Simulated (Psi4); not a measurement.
# HF/3-21G run of AlCNClOF (SMILES O=C=[N][Al]([F])[Cl])

What is the vertical singlet–triplet gap of AlCNClOF at HF/3-21G? 

The results are computed with Psi4 1.11.

1 further run of the same task is left out (set aside as unsound or not needed). Runs told in other sessions of the task aren't counted.

## (1) Starting point

AlCNClOF has 6 atoms, charge 0, and is taken as a singlet. SMILES: `O=C=[N][Al]([F])[Cl]`. The coordinates come from a PBE0-D4/def2-TZVP relaxation. This is one conformer, not always the lowest.

Bond lengths: O1–C2 1.162 Å, C2–N3 1.197 Å, N3–Al4 1.741 Å, Al4–F5 1.632 Å, Al4–Cl6 2.064 Å. Angles: O1–C2–N3 179.5°, C2–N3–Al4 174.7°, N3–Al4–F5 119.2°, N3–Al4–Cl6 121.4°, F5–Al4–Cl6 119.4°.

## (2) A single-point energy at HF/3-21G

File input.in:

```
memory 2200 mb

molecule {
  0 1
  O     -1.726000    -0.301300     2.353900
  C     -1.034500    -0.244700     1.421600
  N     -0.321400    -0.196300     0.461800
  Al     0.694800     0.033100    -0.933400
  F      1.379200    -1.268200    -1.642400
  Cl     1.050000     1.913400    -1.707800
  units angstrom
  symmetry c1
}

set basis 3-21G
set puream true
set e_convergence 1e-09
set d_convergence 1e-08
set scf_type pk

e = energy('hf')
print_variables()
```

Run with:

```console
$ psi4 input.in input.out -n 1
```

input.out (excerpt; [...] marks lines left out):

```text
[...]
  Running in c1 symmetry.
[...]
  Nuclear repulsion =  298.716656571062970
[...]
  Multiplicity = 1
[...]
  Nalpha       = 30
  Nbeta        = 30
[...]
    Number of basis functions: 62
[...]
   @RHF iter   1:  -963.12903478019143   -1.12854e+00   9.45171e-03 ADIIS/DIIS
[...]
   @RHF iter  13:  -963.26154086925203   -4.66116e-12   5.22129e-09 DIIS
[...]
    Orbital Energies [Eh]
    ---------------------
    Doubly Occupied:
       1A   -104.116759     2A    -58.183700     3A    -26.139469
       4A    -20.537341     5A    -15.527310     6A    -11.383882
       7A    -10.512545     8A     -7.975640     9A     -7.972089
      10A     -7.971875    11A     -4.984531    12A     -3.290931
      13A     -3.290165    14A     -3.288736    15A     -1.550878
      16A     -1.502626    17A     -1.270112    18A     -1.118161
      19A     -0.790335    20A     -0.718157    21A     -0.671948
      22A     -0.670230    23A     -0.664133    24A     -0.629182
      25A     -0.628603    26A     -0.547987    27A     -0.498650
      28A     -0.495563    29A     -0.460710    30A     -0.455878
[...]
  @RHF Final Energy:  -963.26154086925203
   => Energetics <=
    Nuclear Repulsion Energy =            298.7166565710629698
    One-Electron Energy =               -1928.2601348169559969
    Two-Electron Energy =                 666.2819373766410536
    Total Energy =                       -963.2615408692520305
[...]
 Multipole Moments:
 ------------------------------------------------------------------------------------
     Multipole            Electronic (a.u.)      Nuclear  (a.u.)        Total (a.u.)
 ------------------------------------------------------------------------------------
 L = 1.  Multiply by 2.5417464519 to convert [e a0] to [Debye]
 Dipole X            :          2.0726225           -2.0728114           -0.0001888
 Dipole Y            :         -0.3333843            0.1651548           -0.1682295
 Dipole Z            :         -2.7158473            2.7443706            0.0285232
 Magnitude           :                                                    0.1706305
[...]
```

It took 2.5 s on 1 thread of Intel Xeon Platinum 8259CL at 2.50GHz (Skylake/Cascade Lake), shared host; peak memory 0.2 GiB.

## (3) The triplet, same level

File job.in:

```
memory 2.2 GB

molecule system {
  0 3
  O     -1.726000    -0.301300     2.353900
  C     -1.034500    -0.244700     1.421600
  N     -0.321400    -0.196300     0.461800
  Al     0.694800     0.033100    -0.933400
  F      1.379200    -1.268200    -1.642400
  Cl     1.050000     1.913400    -1.707800
  units angstrom
  symmetry c1
  no_reorient
  no_com
}

set {
  reference uhf
  puream true
  e_convergence 1e-09
  d_convergence 1e-08
  scf_type pk
  maxiter 100
}

e, wfn = energy('scf/3-21G', return_wfn=True)
oeprop(wfn, 'WIBERG_LOWDIN_INDICES', 'MULLIKEN_CHARGES', 'MAYER_INDICES')
```

Run with:

```console
$ psi4 -i job.in -o job.out -n 1
```

job.out (excerpt; [...] marks lines left out):

```text
[...]
  Running in c1 symmetry.
[...]
  Nuclear repulsion =  298.716656571062970
[...]
  Multiplicity = 3
[...]
  Nalpha       = 31
  Nbeta        = 29
[...]
    Number of basis functions: 62
[...]
   @UHF iter   1:  -962.88011753290652   -8.79623e-01   8.02061e-03 ADIIS/DIIS
[...]
   @UHF iter  33:  -963.03246476144955    4.59295e-11   8.76041e-09 DIIS
[...]
   @S^2 Observed:                2.137578343E+00
[...]
  @UHF Final Energy:  -963.03246476144955
   => Energetics <=
    Nuclear Repulsion Energy =            298.7166565710629698
    One-Electron Energy =               -1927.9221408117823557
    Two-Electron Energy =                 666.1730194792698967
    Total Energy =                       -963.0324647614495461
  UHF NO Occupations:
  HONO-2 :   29  A 1.9368607
  HONO-1 :   30  A 1.0000000
  HONO-0 :   31  A 1.0000000
  LUNO+0 :   32  A 0.0631393
  LUNO+1 :   33  A 0.0054290
[...]
 Multipole Moments:
 ------------------------------------------------------------------------------------
     Multipole            Electronic (a.u.)      Nuclear  (a.u.)        Total (a.u.)
 ------------------------------------------------------------------------------------
 L = 1.  Multiply by 2.5417464519 to convert [e a0] to [Debye]
 Dipole X            :        -32.8907099           32.1827918           -0.7079181
 Dipole Y            :        -31.1136572           30.7866621           -0.3269950
 Dipole Z            :         48.9126398          -47.9140059            0.9986339
 Magnitude           :                                                    1.2670215
[...]
  Mulliken Charges: (a.u.)
   Center  Symbol    Alpha    Beta     Spin     Total
       1     O     4.58532  3.77578  0.80953 -0.36110
       2     C     2.64674  2.58482  0.06192  0.76844
       3     N     4.26051  3.51498  0.74553 -0.77549
       4    AL     5.98711  5.60790  0.37921  1.40500
       5     F     4.77119  4.75950  0.01169 -0.53068
       6    CL     8.74914  8.75702 -0.00787 -0.50616
   Total alpha = 31.00000, Total beta = 29.00000, Total charge =  0.00000
  Mayer Bond Indices:
[...]
```

Run time: 2.9 s. Hardware: 1 thread of Intel Xeon Platinum 8259CL at 2.50GHz (Skylake/Cascade Lake), shared host; peak memory 0.21 GiB.

## (4) Outcome

Level: HF/3-21G.

| quantity | value |
| --- | --- |
| singlet: total energy | -963.26154 Eh |
| singlet: dipole moment | 0.43 D |
| singlet: HOMO energy | -12.41 eV |
| singlet: LUMO energy | 1.76 eV |
| singlet: HOMO–LUMO gap | 14.16 eV |
| triplet: total energy | -963.03246 Eh |
| triplet: dipole moment | 3.22 D |
| triplet: HOMO energy (highest over α and β) | -4.93 eV |
| triplet: LUMO energy (lowest over α and β) | -1.67 eV |
| triplet: ⟨S²⟩ | 2.138 |
| vertical energy of the triplet above the singlet | 6.233 eV |

What this shows: At this shape the triplet lies 6.23 eV (144 kcal/mol) above the singlet. ⟨S²⟩ (triplet) is 2.14 where a pure triplet has 2.00: the reference is spin-contaminated. With no_com the log's rotational constants are taken about the origin, not the centre of mass, so they aren't the molecule's.
